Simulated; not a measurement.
# ScNiC2: one candidate structure, part 2 of 3

Aim: relax ScNiC2 from this start, LiRhO2 type (R-3m, No. 166), and see where it ends.

DFT PBE, scalar-relativistic, plane waves, PAW.

### Step 3. Coarse relaxation


Contents of input.yaml:

```yaml
crystal:
  lattice:
    - [1.5591513808, 0.9001764693, 4.9218255737]
    - [-1.5591513808, 0.9001764693, 4.9218255737]
    - [0.0, -1.8003529388, 4.9218255737]
  atoms:
    - { symbol: Sc, position: [0.5, 0.5, 0.5] }
    - { symbol: Ni, position: [0.0, 0.0, 0.0] }
    - { symbol: C, position: [0.25, 0.25, 0.25] }
    - { symbol: C, position: [0.75, 0.75, 0.75] }
basis:
  ecutwfc: 420
kpoints:
  mp_grid: { grid: [6, 6, 6] }
hamiltonian:
  xc: pbe
scf:
  occupations: { method: gaussian, width: 0.1 }
  lower_state_search: "off"
output:
  forces: true
  stress: true
  eigenvalues: true
relax:
  adjacent_minimum: "off"
  f_tol: 0.04
  max_steps: 70
  cell: { stress_tol: 0.4 }
```

Run with:

```sh
$ dft run input.yaml --threads 1 --pin off --max-ram 2560MiB --backend cpu --events-out ev --progress --plain --runs-dir out
```

The log of the run:

```text
Warning: RAYON_NUM_THREADS=1 ignored (pool sized by the plan → 1); use --threads N
basis.fft_grid_basis auto: the FFT boxes are laid along the combinations [[1, 0, -1], [0, 1, -1], [0, 0, 1]] of the cell's own vectors, 3.118, 3.118 and 5.241 Å long. The dense box has 24×24×36 points. Along the cell's own vectors, as sized, it would have 36×36×36, 2.25 times as many. Of the 12 symmetry operations that the crystal satisfies within crystal.symmetry.tolerance (time reversal apart; of a slab, those that keep its plane) the dense box along the cell's own vectors carries 12, and the one as laid loses 8 of those. basis.fft_grid_basis: typed keeps the cell's own vectors: state it where this run's energies or levels are differenced outside the engine with another run's, or held beside a run that keeps those vectors.
Engine: dft, aarch64-unknown-linux-gnu
Pseudopotentials: kind: paw
Pseudopotential: Sc, paw, valence charge 11, recommended cutoff 420 eV (normal), Sc.paw
Pseudopotential: Ni, paw, valence charge 18, recommended cutoff 420 eV (normal), Ni.paw
Pseudopotential: C, paw, valence charge 4, recommended cutoff 420 eV (normal), C.paw
Functional definition: PBE
  parameter kappa = 0.804
  parameter beta = 0.06672455060314922
  exchange = pbe_x(kappa = kappa, mu = beta*pi^2/3)
  correlation = pbe_c(beta = beta)
Crystal: 4 atoms, lattice volume = 41.447 Å³
Basis set: ecut = 420 eV, 809 PW (Γ), FFT grids on a1−a3, a2−a3, a3, exchange–correlation on 48×48×72 points (8 copies of the dense FFT grid, shifted against one another)
Bands: 23, of which v1, the nominal top of the filled ones, is band 19 counted from 1 (18 counted from 0)
Symmetry: 12 space group operations
Space group: R-3m (ITA 166), of the structure as read, at distance tolerance 3.5e-5 Å
k-points: 32 of 216
Non-local potential: Sc, projectors of the file, l = 0: 3, l = 1: 2, l = 2: 3, l = 3: 1
Non-local potential: Ni, projectors of the file, l = 0: 3, l = 1: 2, l = 2: 3, l = 3: 1
Non-local potential: C, projectors of the file, l = 0: 2, l = 1: 2, l = 2: 1
PAW form: soft (Blöchl's): semilocal exchange-correlation on the pseudo side does not see the compensation charge
PAW one-centre angular grid: Sc, 590 points (default); XC on 64 Gauss nodes
PAW one-centre angular grid: Ni, 590 points (default); XC on 64 Gauss nodes
PAW one-centre angular grid: C, 110 points (default); XC on 64 Gauss nodes
Initial density: superposition of atomic densities (neutral atoms: chi_scale 0, normalization atom), corrected by the library's trained network
Initial wavefunctions: pseudopotential atomic-orbital guess
Functional: x = pbe(κ = 0.804, μ = 0.2195149727645171), c = pbe(β = 0.06672455060314922)
SCF iter   1: F=—  HF=-8475.662012 eV  |F-HF|=—  |Δ(HF+E_count)|=         —  Δρ=9.73e-3  dr2=1.42e-2  ethr=1.77e-3  ⟨swp⟩=3.6  Hψ=2603  notcnv=0
preconditioner: auto → Kerker (q_TF=auto, 2.677 Å⁻¹)  [metal: Δε(μ)=0.052 eV  Ē_g=11.648 eV  σ=0.100 eV  W_gap=0.27  n_scr=16 (ndim 8)  ℏωp=30.0 eV  f_vac=0.000  D(μ)=2.77/eV (n_scr^D=28)]
SCF iter   2: F=—  HF=-8475.658910 eV  |F-HF|=—  |Δ(HF+E_count)|=   3.10e-3  Δρ=4.26e-3  dr2=3.70e-3  ethr=3.85e-5  ⟨swp⟩=1.1  Hψ=996  notcnv=0
SCF iter   3: F=—  HF=-8475.658034 eV  |F-HF|=—  |Δ(HF+E_count)|=   8.76e-4  Δρ=7.95e-4  dr2=2.41e-4  ethr=1.00e-5  ⟨swp⟩=2.8  Hψ=1182  notcnv=0
SCF iter   4: F=—  HF=-8475.658036 eV  |F-HF|=—  |Δ(HF+E_count)|=   1.46e-6  Δρ=3.01e-4  dr2=2.38e-5  ethr=6.52e-7  ⟨swp⟩=2.5  Hψ=1096  notcnv=0
SCF iter   5: F=—  HF=-8475.658025 eV  |F-HF|=—  |Δ(HF+E_count)|=   1.05e-5  Δρ=7.50e-5  dr2=2.84e-6  ethr=6.44e-8  ⟨swp⟩=2.1  Hψ=987  notcnv=0
SCF iter   6: F=—  HF=-8475.658025 eV  |F-HF|=—  |Δ(HF+E_count)|=   5.00e-8  Δρ=2.29e-5  dr2=2.64e-7  ethr=7.69e-9  ⟨swp⟩=2.1  Hψ=1013  notcnv=0
SCF iter   7: F=-8475.658025 eV  HF=-8475.658025 eV  |F-HF|=2.59e-8  |Δ(HF+E_count)|=   3.03e-8  Δρ=8.18e-6  dr2=2.68e-8  ethr=2.70e-10  ⟨swp⟩=4.8  Hψ=2648  notcnv=0
SCF 1 converged in 7 iterations: F = -8475.658025 eV  dr2 = 2.68e-8
relax step   1: F+E_penalty+E_count = -8475.65802518 eV  Δ(F+E_penalty+E_count) = +0.000e0 eV  max|allowed force component| = 3.246e0 eV/Å  Δτ_max = 0.0000 Å  P = -1.680 GPa  Ω = 41.447 Å³  (7 SCF iters, dr2 threshold 1.00e-7 eV, accepted)
Crystal: 4 atoms, lattice volume = 41.062 Å³
Basis set: ecut = 420 eV, 807 PW (Γ), FFT grids on a1−a3, a2−a3, a3, exchange–correlation on 48×48×72 points (8 copies of the dense FFT grid, shifted against one another)
Initial density: handed on by an earlier stage of this run
Initial wavefunctions: those handed on with the density
iter 1 solved again at ethr=5.00e-4 eV; its pass at ethr=3.10e-3 eV (dr2=1.85e-1 eV) is discarded
SCF iter   1: F=—  HF=-8476.441452 eV  |F-HF|=—  |Δ(HF+E_count)|=         —  Δρ=2.02e-2  dr2=1.86e-1  ethr=5.00e-4  ⟨swp⟩=1.6  Hψ=4934  notcnv=0
preconditioner: auto → Kerker (q_TF=auto, 2.681 Å⁻¹)  [metal: Δε(μ)=0.088 eV  Ē_g=11.847 eV  σ=0.100 eV  W_gap=0.47  n_scr=14 (ndim 8)  ℏωp=30.1 eV  f_vac=0.000  D(μ)=1.38/eV (n_scr^D=14)]
SCF iter   2: F=—  HF=-8476.414246 eV  |F-HF|=—  |Δ(HF+E_count)|=   2.72e-2  Δρ=1.04e-2  dr2=6.70e-2  ethr=5.00e-4  ⟨swp⟩=2.0  Hψ=898  notcnv=0
preconditioner: auto → none  [insulator: Δε(μ)=0.100 eV  Ē_g=11.840 eV  σ=0.100 eV  W_gap=0.52  n_scr=14 (ndim 8)  ℏωp=30.1 eV  f_vac=0.000  D(μ)=1.37/eV (n_scr^D=14)  ε∞_Penn≈7.5]
SCF iter   3: F=—  HF=-8476.401224 eV  |F-HF|=—  |Δ(HF+E_count)|=   1.30e-2  Δρ=3.42e-3  dr2=3.98e-3  ethr=1.81e-4  ⟨swp⟩=2.0  Hψ=1142  notcnv=0
SCF iter   4: F=—  HF=-8476.400150 eV  |F-HF|=—  |Δ(HF+E_count)|=   1.07e-3  Δρ=5.66e-4  dr2=1.06e-4  ethr=1.07e-5  ⟨swp⟩=2.0  Hψ=1166  notcnv=0
SCF iter   5: F=—  HF=-8476.400130 eV  |F-HF|=—  |Δ(HF+E_count)|=   2.04e-5  Δρ=1.25e-4  dr2=7.80e-6  ethr=2.87e-7  ⟨swp⟩=2.0  Hψ=1253  notcnv=0
SCF iter   6: F=-8476.400131 eV  HF=-8476.400131 eV  |F-HF|=8.06e-8  |Δ(HF+E_count)|=   1.15e-6  Δρ=2.88e-5  dr2=1.01e-7  ethr=1.08e-9  ⟨swp⟩=5.1  Hψ=4023  notcnv=0
SCF 2 converged in 6 iterations: F = -8476.400131 eV  dr2 = 1.01e-7
relax step   2: F+E_penalty+E_count = -8476.40013093 eV  Δ(F+E_penalty+E_count) = -7.421e-1 eV  max|allowed force component| = 1.670e0 eV/Å  Δτ_max = 0.1299 Å  P = -5.532 GPa  Ω = 41.062 Å³  energy of the carried Pulay correction = +6.168e-4 eV  (6 SCF iters, dr2 threshold 4.00e-7 eV, accepted)
Crystal: 4 atoms, lattice volume = 38.242 Å³
Basis set: ecut = 420 eV, 741 PW (Γ), FFT grids on a1−a3, a2−a3, a3, exchange–correlation on 48×48×72 points (8 copies of the dense FFT grid, shifted against one another)
iter 1 solved again at ethr=1.17e-3 eV; its pass at ethr=3.10e-3 eV (dr2=4.32e-1 eV) is discarded
SCF iter   1: F=—  HF=-8476.677144 eV  |F-HF|=—  |Δ(HF+E_count)|=         —  Δρ=4.10e-2  dr2=4.39e-1  ethr=1.17e-3  ⟨swp⟩=1.1  Hψ=4755  notcnv=0
preconditioner: auto → none  [insulator: Δε(μ)=0.105 eV  Ē_g=12.297 eV  σ=0.100 eV  W_gap=0.54  n_scr=14 (ndim 8)  ℏωp=31.2 eV  f_vac=0.000  D(μ)=1.53/eV (n_scr^D=14)  ε∞_Penn≈7.4]
SCF iter   2: F=—  HF=-8476.614787 eV  |F-HF|=—  |Δ(HF+E_count)|=   6.24e-2  Δρ=1.09e-2  dr2=3.58e-2  ethr=1.17e-3  ⟨swp⟩=2.8  Hψ=1335  notcnv=0
SCF iter   3: F=—  HF=-8476.609250 eV  |F-HF|=—  |Δ(HF+E_count)|=   5.54e-3  Δρ=4.36e-3  dr2=4.16e-3  ethr=9.68e-5  ⟨swp⟩=2.1  Hψ=1117  notcnv=0
SCF iter   4: F=—  HF=-8476.608833 eV  |F-HF|=—  |Δ(HF+E_count)|=   4.17e-4  Δρ=7.21e-4  dr2=5.01e-5  ethr=1.12e-5  ⟨swp⟩=2.1  Hψ=980  notcnv=0
SCF iter   5: F=—  HF=-8476.608860 eV  |F-HF|=—  |Δ(HF+E_count)|=   2.70e-5  Δρ=1.83e-4  dr2=4.85e-6  ethr=1.35e-7  ⟨swp⟩=2.0  Hψ=1259  notcnv=0
SCF iter   6: F=-8476.608861 eV  HF=-8476.608861 eV  |F-HF|=1.11e-7  |Δ(HF+E_count)|=   1.09e-6  Δρ=1.81e-5  dr2=1.15e-7  ethr=1.08e-9  ⟨swp⟩=6.0  Hψ=4218  notcnv=0
SCF 3 converged in 6 iterations: F = -8476.608861 eV  dr2 = 1.15e-7
relax step   3: F+E_penalty+E_count = -8476.60886096 eV  Δ(F+E_penalty+E_count) = -2.087e-1 eV  max|allowed force component| = 2.323e-1 eV/Å  Δτ_max = 0.1547 Å  P = +8.766 GPa  Ω = 38.242 Å³  energy of the carried Pulay correction = +5.313e-3 eV  (6 SCF iters, dr2 threshold 4.00e-7 eV, accepted)
Crystal: 4 atoms, lattice volume = 39.530 Å³
Basis set: ecut = 420 eV, 771 PW (Γ), FFT grids on a1−a3, a2−a3, a3, exchange–correlation on 48×48×72 points (8 copies of the dense FFT grid, shifted against one another)
iter 1 solved again at ethr=5.71e-4 eV; its pass at ethr=3.10e-3 eV (dr2=2.11e-1 eV) is discarded
SCF iter   1: F=—  HF=-8476.682953 eV  |F-HF|=—  |Δ(HF+E_count)|=         —  Δρ=2.56e-2  dr2=2.25e-1  ethr=5.71e-4  ⟨swp⟩=2.0  Hψ=5165  notcnv=0
preconditioner: auto → Kerker (q_TF=auto, 2.698 Å⁻¹)  [metal: Δε(μ)=0.043 eV  Ē_g=12.168 eV  σ=0.100 eV  W_gap=0.23  n_scr=14 (ndim 8)  ℏωp=30.7 eV  f_vac=0.000  D(μ)=2.18/eV (n_scr^D=22)]
SCF iter   2: F=—  HF=-8476.665444 eV  |F-HF|=—  |Δ(HF+E_count)|=   1.75e-2  Δρ=9.71e-3  dr2=4.21e-2  ethr=5.71e-4  ⟨swp⟩=2.0  Hψ=864  notcnv=0
SCF iter   3: F=—  HF=-8476.661532 eV  |F-HF|=—  |Δ(HF+E_count)|=   3.91e-3  Δρ=1.31e-3  dr2=1.34e-3  ethr=1.14e-4  ⟨swp⟩=2.4  Hψ=1021  notcnv=0
SCF iter   4: F=—  HF=-8476.661464 eV  |F-HF|=—  |Δ(HF+E_count)|=   6.86e-5  Δρ=4.64e-4  dr2=2.21e-4  ethr=3.61e-6  ⟨swp⟩=2.0  Hψ=1028  notcnv=0
SCF iter   5: F=—  HF=-8476.661431 eV  |F-HF|=—  |Δ(HF+E_count)|=   3.23e-5  Δρ=6.16e-4  dr2=9.99e-5  ethr=5.99e-7  ⟨swp⟩=2.0  Hψ=1021  notcnv=0
SCF iter   6: F=—  HF=-8476.661419 eV  |F-HF|=—  |Δ(HF+E_count)|=   1.21e-5  Δρ=1.07e-4  dr2=5.19e-6  ethr=2.70e-7  ⟨swp⟩=2.1  Hψ=957  notcnv=0
SCF iter   7: F=-8476.661419 eV  HF=-8476.661419 eV  |F-HF|=1.33e-7  |Δ(HF+E_count)|=   3.84e-7  Δρ=2.53e-5  dr2=2.38e-7  ethr=1.08e-9  ⟨swp⟩=5.5  Hψ=4236  notcnv=0
SCF 4 converged in 7 iterations: F = -8476.661419 eV  dr2 = 2.38e-7
relax step   4: F+E_penalty+E_count = -8476.66141870 eV  Δ(F+E_penalty+E_count) = -5.256e-2 eV  max|allowed force component| = 1.709e-1 eV/Å  Δτ_max = 0.0178 Å  P = +0.167 GPa  Ω = 39.530 Å³  energy of the carried Pulay correction = +3.127e-3 eV  (7 SCF iters, dr2 threshold 4.00e-7 eV, accepted)
Crystal: 4 atoms, lattice volume = 39.542 Å³
Basis set: ecut = 420 eV, 765 PW (Γ), FFT grids on a1−a3, a2−a3, a3, exchange–correlation on 48×48×72 points (8 copies of the dense FFT grid, shifted against one another)
iter 1 solved again at ethr=2.38e-5 eV; its pass at ethr=3.10e-3 eV (dr2=8.82e-3 eV) is discarded
SCF iter   1: F=—  HF=-8476.666462 eV  |F-HF|=—  |Δ(HF+E_count)|=         —  Δρ=4.17e-3  dr2=8.75e-3  ethr=2.38e-5  ⟨swp⟩=2.0  Hψ=4304  notcnv=0
preconditioner: auto → Kerker (q_TF=auto, 2.698 Å⁻¹)  [metal: Δε(μ)=0.030 eV  Ē_g=12.158 eV  σ=0.100 eV  W_gap=0.17  n_scr=14 (ndim 8)  ℏωp=30.7 eV  f_vac=0.000  D(μ)=2.41/eV (n_scr^D=28)]
SCF iter   2: F=—  HF=-8476.665770 eV  |F-HF|=—  |Δ(HF+E_count)|=   6.92e-4  Δρ=1.83e-3  dr2=2.45e-3  ethr=2.36e-5  ⟨swp⟩=1.0  Hψ=736  notcnv=0
SCF iter   3: F=—  HF=-8476.665465 eV  |F-HF|=—  |Δ(HF+E_count)|=   3.05e-4  Δρ=5.11e-4  dr2=1.76e-4  ethr=6.63e-6  ⟨swp⟩=2.1  Hψ=885  notcnv=0
SCF iter   4: F=—  HF=-8476.665453 eV  |F-HF|=—  |Δ(HF+E_count)|=   1.17e-5  Δρ=1.77e-4  dr2=9.03e-6  ethr=4.76e-7  ⟨swp⟩=2.0  Hψ=913  notcnv=0
SCF iter   5: F=—  HF=-8476.665452 eV  |F-HF|=—  |Δ(HF+E_count)|=   9.17e-7  Δρ=4.17e-5  dr2=1.25e-6  ethr=2.44e-8  ⟨swp⟩=2.0  Hψ=1153  notcnv=0
SCF iter   6: F=-8476.665452 eV  HF=-8476.665452 eV  |F-HF|=1.90e-8  |Δ(HF+E_count)|=   1.38e-7  Δρ=1.14e-5  dr2=5.08e-8  ethr=1.08e-9  ⟨swp⟩=6.9  Hψ=3780  notcnv=0
SCF 5 converged in 6 iterations: F = -8476.665452 eV  dr2 = 5.08e-8
relax step   5: F+E_penalty+E_count = -8476.66545187 eV  Δ(F+E_penalty+E_count) = -4.033e-3 eV  max|allowed force component| = 5.435e-2 eV/Å  Δτ_max = 0.0157 Å  P = -0.035 GPa  Ω = 39.542 Å³  energy of the carried Pulay correction = +3.108e-3 eV  (6 SCF iters, dr2 threshold 4.00e-7 eV, accepted)
Crystal: 4 atoms, lattice volume = 39.455 Å³
Basis set: ecut = 420 eV, 777 PW (Γ), FFT grids on a1−a3, a2−a3, a3, exchange–correlation on 48×48×72 points (8 copies of the dense FFT grid, shifted against one another)
iter 1 solved again at ethr=3.05e-5 eV; its pass at ethr=3.10e-3 eV (dr2=1.13e-2 eV) is discarded
SCF iter   1: F=—  HF=-8476.669080 eV  |F-HF|=—  |Δ(HF+E_count)|=         —  Δρ=5.12e-3  dr2=1.15e-2  ethr=3.05e-5  ⟨swp⟩=2.0  Hψ=5020  notcnv=0
preconditioner: auto → Kerker (q_TF=auto, 2.699 Å⁻¹)  [metal: Δε(μ)=0.084 eV  Ē_g=12.192 eV  σ=0.100 eV  W_gap=0.38  n_scr=14 (ndim 8)  ℏωp=30.7 eV  f_vac=0.000  D(μ)=2.59/eV (n_scr^D=28)]
SCF iter   2: F=—  HF=-8476.668216 eV  |F-HF|=—  |Δ(HF+E_count)|=   8.64e-4  Δρ=2.27e-3  dr2=3.20e-3  ethr=3.05e-5  ⟨swp⟩=1.0  Hψ=736  notcnv=0
SCF iter   3: F=—  HF=-8476.667843 eV  |F-HF|=—  |Δ(HF+E_count)|=   3.74e-4  Δρ=4.74e-4  dr2=1.73e-4  ethr=8.66e-6  ⟨swp⟩=2.2  Hψ=867  notcnv=0
SCF iter   4: F=—  HF=-8476.667846 eV  |F-HF|=—  |Δ(HF+E_count)|=   3.22e-6  Δρ=1.86e-4  dr2=9.37e-6  ethr=4.67e-7  ⟨swp⟩=2.2  Hψ=1026  notcnv=0
SCF iter   5: F=—  HF=-8476.667845 eV  |F-HF|=—  |Δ(HF+E_count)|=   1.38e-6  Δρ=4.71e-5  dr2=1.75e-6  ethr=2.53e-8  ⟨swp⟩=2.0  Hψ=1097  notcnv=0
SCF iter   6: F=-8476.667844 eV  HF=-8476.667844 eV  |F-HF|=4.73e-8  |Δ(HF+E_count)|=   2.29e-7  Δρ=1.32e-5  dr2=8.61e-8  ethr=1.08e-9  ⟨swp⟩=6.6  Hψ=3739  notcnv=0
SCF 6 converged in 6 iterations: F = -8476.667844 eV  dr2 = 8.61e-8
relax step   6: F+E_penalty+E_count = -8476.66784440 eV  Δ(F+E_penalty+E_count) = -2.393e-3 eV  max|allowed force component| = 2.755e-3 eV/Å  Δτ_max = 0.0150 Å  P = +0.062 GPa  Ω = 39.455 Å³  energy of the carried Pulay correction = +3.252e-3 eV  (6 SCF iters, dr2 threshold 4.00e-7 eV, accepted)
Initial wavefunctions: pseudopotential atomic-orbital guess (no wavefunctions were taken with the density)
iter 1 solved again at ethr=2.61e-8 eV; its pass at ethr=3.10e-3 eV (dr2=9.67e-6 eV) is discarded
SCF iter   1: F=—  HF=-8476.667584 eV  |F-HF|=—  |Δ(HF+E_count)|=         —  Δρ=6.50e-4  dr2=5.60e-6  ethr=2.61e-8  ⟨swp⟩=3.1  Hψ=4973  notcnv=0
preconditioner: auto → Kerker (q_TF=auto, 2.699 Å⁻¹)  [metal: Δε(μ)=0.005 eV  Ē_g=12.180 eV  σ=0.100 eV  W_gap=0.03  n_scr=14 (ndim 8)  ℏωp=30.7 eV  f_vac=0.000  D(μ)=2.66/eV (n_scr^D=28)]
SCF iter   2: F=—  HF=-8476.667907 eV  |F-HF|=—  |Δ(HF+E_count)|=   3.23e-4  Δρ=3.45e-4  dr2=3.52e-6  ethr=1.51e-8  ⟨swp⟩=2.7  Hψ=1233  notcnv=0
SCF iter   3: F=—  HF=-8476.668021 eV  |F-HF|=—  |Δ(HF+E_count)|=   1.14e-4  Δρ=4.49e-5  dr2=1.17e-7  ethr=9.50e-9  ⟨swp⟩=2.1  Hψ=1067  notcnv=0
SCF iter   4: F=—  HF=-8476.668022 eV  |F-HF|=—  |Δ(HF+E_count)|=   1.45e-6  Δρ=7.30e-6  dr2=1.36e-8  ethr=3.17e-10  ⟨swp⟩=2.0  Hψ=1286  notcnv=0
SCF iter   5: F=—  HF=-8476.668022 eV  |F-HF|=—  |Δ(HF+E_count)|=   5.97e-9  Δρ=4.05e-6  dr2=5.42e-9  ethr=3.67e-11  ⟨swp⟩=2.0  Hψ=989  notcnv=0
SCF iter   6: F=-8476.668022 eV  HF=-8476.668022 eV  |F-HF|=1.06e-10  |Δ(HF+E_count)|=   5.27e-9  Δρ=5.66e-7  dr2=2.45e-10  ethr=6.92e-12  ⟨swp⟩=3.5  Hψ=2105  notcnv=0
SCF 7 converged in 6 iterations: F = -8476.668022 eV  dr2 = 2.45e-10
relax step   7: F+E_penalty+E_count = -8476.66802220 eV  Δ(F+E_penalty+E_count) = -1.778e-4 eV  max|allowed force component| = 3.335e-3 eV/Å  Δτ_max = 0.0000 Å  P = +0.078 GPa  Ω = 39.455 Å³  stress off target by 2.99e-1 GPa  SCF on the basis re-selected at this cell (its energy is not comparable with the rows above)  (6 SCF iters)
basis re-selected at this cell: Δ(F+E_penalty+E_count) = -1.778e-4 eV, ΔP = +0.016 GPa vs the last step (what re-selecting the basis moved, of the pressure what is left beyond the Pulay correction that the steps carried, after the strain that the cell walked since its last selection, with what the two solves' SCF thresholds leave and, on support functions, any second-order correction that the steps lacked; it is no measure of the basis error at this ecutwfc). This SCF's stress stands 2.99e-1 GPa from its target on what of the cell is left free (relax.cell.stress_tol is 4.00e-1 GPa) and its largest allowed force component is 3.34e-3 eV/Å (relax.f_tol is 4.00e-2 eV/Å): within both
SCF converged after 6 iterations
Free energy (F): -8476.668022 eV
Harris-Foulkes:  -8476.668022 eV  (|F-HF|=1.06e-10)
Internal energy: -8476.654742 eV  (E = F + TS)
E sigma→0 (E₀):  -8476.661382 eV
Entropy (-TS):   -0.013281 eV (-3.320 meV/atom)
Fermi energy:    14.557688 eV
--- Per-component energies (eV) ---
  E_band       = -407.143385
  E_kinetic    = 718.177919
  E_local      = -5031.464899  (includes V_loc(G=0)·N_el)
  E_nonlocal   = 762.774289
  E_hartree    = 2072.312852
  E_xc         = -287.685952
  E_vxc        = -361.065497  (∫ρ·V_xc dr)
  E_paw        = -2775.290483  (= ΣΔE_a)
  E_vpaw       = -640.190760  (= ΣTr[D̂ρ^β])
  E_aug_tail   = 0.000460  (compensation charges beyond the density's cutoff)
  E_ewald      = -3935.478928
  E_smearing   = -0.013281  (= −TS)
  E_closure    = -0.000000  (closes the sum)
  Σ components = -8476.668022   (vs F -8476.668022, Δ=0.00e0)
--- Forces (eV/Å), atoms counted from 1 ---
  atom   1  Sc    -0.00000000    -0.00000000     0.00000000
  atom   2  Ni    -0.00000000     0.00000000     0.00000000
  atom   3  C      0.00000000    -0.00000000     0.00333523
  atom   4  C      0.00000000     0.00000000    -0.00333523
  max |Σ_I F_I| component: 1.58e-29 eV/Å
--- Stress (GPa, compression-positive) ---
        0.266838       0.000000      -0.000000
        0.000000       0.266838       0.000000
       -0.000000       0.000000      -0.299203
  P = ⅓ Tr σ = 0.0782 GPa (0.782 kbar)
--- Band table (eV; the first three rows and the last of 32) ---
  k-point 0: bands = ["-89.4616", "-49.9034", "-49.9034", "-49.7032", "-33.7916", "-12.6228", "-12.2404", "-12.2404", "0.7916", "6.3961", "8.7924", "9.5763", "9.5763", "12.0365", "12.0365", "13.5984", "15.4646", "15.4646", "15.6123", "15.6123", "16.7380", "17.9857", "17.9857"]
  k-point 1: bands = ["-89.4615", "-49.9058", "-49.9040", "-49.7029", "-33.7770", "-12.6000", "-12.3597", "-12.2658", "1.2800", "5.9279", "9.2433", "9.8044", "9.9144", "11.7083", "11.8707", "13.2953", "13.9463", "14.4850", "15.4301", "16.2659", "16.7413", "18.1371", "18.5759"]
  k-point 2: bands = ["-89.4612", "-49.9108", "-49.9053", "-49.7024", "-33.7478", "-12.5909", "-12.5530", "-12.3162", "2.5340", "5.1915", "9.5949", "10.3774", "10.4636", "10.7691", "11.6176", "12.4267", "13.2183", "13.3158", "14.1957", "16.5061", "17.1611", "17.9763", "19.2976"]
  k-point 31: bands = ["-89.4616", "-49.9034", "-49.9034", "-49.7033", "-33.7908", "-12.6541", "-12.2416", "-12.2416", "1.5530", "4.4389", "9.8586", "9.8586", "11.1199", "12.1826", "12.1826", "13.6004", "13.6004", "14.0734", "14.9106", "16.8871", "17.6415", "17.6415", "17.7068"]
--- Relaxed structure (6 steps of the walk, 6 accepted, 1 SCFs on fresh bases) ---
  F+E_penalty+E_count = -8476.66802220 eV   max|allowed force component| = 3.335e-3 eV/Å   (the final SCF, on the basis selected at the relaxed cell)
  cell:  # Å, volume = 39.4554 Å³
    - [1.6015792370972455, 0.9246722036365372, 4.440366928037523]
    - [-1.6015792370972455, 0.9246722036365372, 4.440366928037523]
    - [-4.022386644769376e-34, -1.8493444073632925, 4.440366928018737]
  atoms:
    - { symbol: Sc, position: [0.49999999999999994, 0.49999999999999994, 0.5000000000000001] }
    - { symbol: Ni, position: [4.111978421353175e-19, 4.111978421353175e-19, 4.1119784215629463e-19] }
    - { symbol: C, position: [0.27014979711070514, 0.27014979711070514, 0.2701497971107052] }
    - { symbol: C, position: [0.7298502028892948, 0.7298502028892948, 0.7298502028892948] }
```

Run time: 18 s. Hardware: 1 thread of Arm Neoverse V1, shared host; peak memory 0.35 GiB.

Step by step:

| step | E - E(step 1) (eV/cell) | largest force component (eV/Å) | pressure (GPa) | volume (Å³) |
| --- | --- | --- | --- | --- |
| 1 | 0.0000 | 3.2464 | -1.68 | 41.45 |
| 2 | -0.7421 | 1.6700 | -5.53 | 41.06 |
| 3 | -0.9508 | 0.2323 | 8.77 | 38.24 |
| 4 | -1.0034 | 0.1709 | 0.17 | 39.53 |
| 5 | -1.0074 | 0.0543 | -0.03 | 39.54 |
| 6 | -1.0098 | 0.0028 | 0.06 | 39.46 |
| 7 | -1.0100 | 0.0033 | 0.08 | 39.46 |

Step 1 is the start. Step 7 repeats the geometry before it on a plane-wave basis chosen anew for that cell, so its energy need not be comparable with the rows above.

Lengths and angles in the start's conventional setting:

|  | before | after | change |
| --- | --- | --- | --- |
| a (Å) | 3.118 | 3.203 | +2.7 % |
| b (Å) | 3.118 | 3.203 | +2.7 % |
| c (Å) | 14.765 | 13.321 | -9.8 % |
| volume (Å³/atom) | 10.36 | 9.86 | -4.8 % |
| shortest distance (Å) | 2.181 | 2.032 | -6.8 % |
| space group (0.01 Å) | R-3m | R-3m | same |

The run keeps the 12 symmetry operations of the start, so it could not have lowered the symmetry.

(Part 2 of 3 ends here.)
